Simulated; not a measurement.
# C₂H₄BrNO: one species, many methods

An exercise on one series of results from a longer session: the logs are not shown, and one member is left open.

The runs use an electronic-structure code, Gaussian basis; functionals in def2-TZVPP, the program's frozen cores in correlated methods.

Levels to be run: PBE-D4, r2SCAN-D4, PBE0-D4, B3LYP-D4, ωB97X-V, ωB97M-V, B2PLYP; CCSD(T)/def2-TZVPP; MP2/def2-QZVPP; extrapolation to the limit.

### The relaxed structure

All runs share one geometry, relaxed beforehand with PBE0-D4 in a triple-zeta def2 set.

9 atoms, charge 0, spin multiplicity 1.

Atoms are counted from 1 here; the program's logs count them from 0.

Bond lengths: N1–C2 1.256 Å, N1–H6 1.016 Å, C2–O3 1.346 Å, C2–C4 1.504 Å, O3–H7 0.967 Å, C4–Br5 1.924 Å, C4–H8 1.089 Å, C4–H9 1.089 Å. Angles: C2–N1–H6 111.3°, N1–C2–O3 121.0°, N1–C2–C4 130.6°, O3–C2–C4 108.4°, C2–O3–H7 106.2°, C2–C4–Br5 113.6°, C2–C4–H8 109.8°, C2–C4–H9 109.8°, Br5–C4–H8 107.5°, Br5–C4–H9 107.5°, H8–C4–H9 108.6°.

Coordinates:

```xyz
9
charge 0, multiplicity 1
N     0.0998    1.3186    0.8328
C     0.3555    0.1989    0.3255
O     1.4945   -0.4537    0.6230
C    -0.4325   -0.6402   -0.6419
Br   -2.1034    0.1546   -1.1695
H    -0.7942    1.6759    0.5080
H     1.9753    0.1109    1.2439
H    -0.6574   -1.6063   -0.1928
H     0.1510   -0.8048   -1.5463
```

The first run:

Contents of in.yaml:

```yaml
crystal:
  periodic: [false, false, false]
  atoms:
    - {symbol: N, position_ang: [0.099811, 1.318569, 0.832850]}
    - {symbol: C, position_ang: [0.355466, 0.198903, 0.325491]}
    - {symbol: O, position_ang: [1.494502, -0.453662, 0.622967]}
    - {symbol: C, position_ang: [-0.432479, -0.640243, -0.641855]}
    - {symbol: Br, position_ang: [-2.103383, 0.154584, -1.169453]}
    - {symbol: H, position_ang: [-0.794190, 1.675878, 0.508015]}
    - {symbol: H, position_ang: [1.975299, 0.110891, 1.243868]}
    - {symbol: H, position_ang: [-0.657431, -1.606293, -0.192787]}
    - {symbol: H, position_ang: [0.151003, -0.804828, -1.546296]}
basis:
  gaussian: {orbitals: def2-TZVPP}
hamiltonian: {xc: pbe, dispersion: d4}
output: {forces: true, orbitals: {seedname: orbitals}}
```

Command:

```bash
dft run in.yaml --threads 4 --pin off --events-out ev --progress --plain --max-ram 10444MiB
```

Among the steps run: PBE-D4 (GGA); r2SCAN-D4 (meta-GGA); PBE0-D4 (hybrid); B3LYP-D4 (hybrid); ωB97X-V (range-separated); ωB97M-V (range-separated); B2PLYP (double hybrid); CCSD(T) in def2-TZVPP; MP2 in def2-QZVPP.

One table of the session follows, with a row left open; its other results are not shown here.

```
            method  atomisation energy (kJ/mol)
            PBE-D4                       3581.1
         r2SCAN-D4                       3451.3
           PBE0-D4                       3469.9
          B3LYP-D4                       3439.6
           ωB97X-V                       3447.9
           ωB97M-V                       3451.4
            B2PLYP                       3403.3
     HF/def2-TZVPP                       2301.0
    MP2/def2-TZVPP                       3430.2
   CCSD/def2-TZVPP                       3259.5
CCSD(T)/def2-TZVPP                       3334.1
           MP2/CBS                            ?
       CCSD(T)/CBS                       3442.9
```

Estimate the missing values for MP2/CBS.

As computed: atomisation energy (kJ/mol): 3539.0. In the column «atomisation energy (kJ/mol)» it lies between PBE0-D4 (3469.9) and PBE-D4 (3581.1).

Among the levels timed on like hardware and quicker than the yardstick, those that no quicker one beats, quickest first: PBE-D4 (2.6 s, +138.2 kJ/mol); PBE0-D4 (3.2 s, +27.0 kJ/mol); B3LYP-D4 (4.8 s, -3.3 kJ/mol).

B2PLYP carry no dispersion term (for B3LYP, D4 adds 30.1 kJ/mol).

Limits of these values: All levels share the lack of spin-orbit coupling, which lowers the free heavy atoms and so the true binding.

Timing: 9 of the runs behind this (inputs of 9 atoms) needed 2.6 s to 3.5 min of wall time each (median 6 s), on 4 threads of Arm Neoverse V1. Of these: PBE-D4/def2-TZVPP single point, 2.6 s; PBE0-D4/def2-TZVPP single point, 3.2 s; r2SCAN-D4/def2-TZVPP single point, 5.5 s; wB97X-V/def2-TZVPP single point, 8 s; MP2/def2-QZVPP single point, 25 s; CCSD(T)/def2-TZVPP single point, 3.5 min. The times give a sense of scale, and aren't a controlled comparison. The hosts were shared, so the times are rough. The program was a development build.
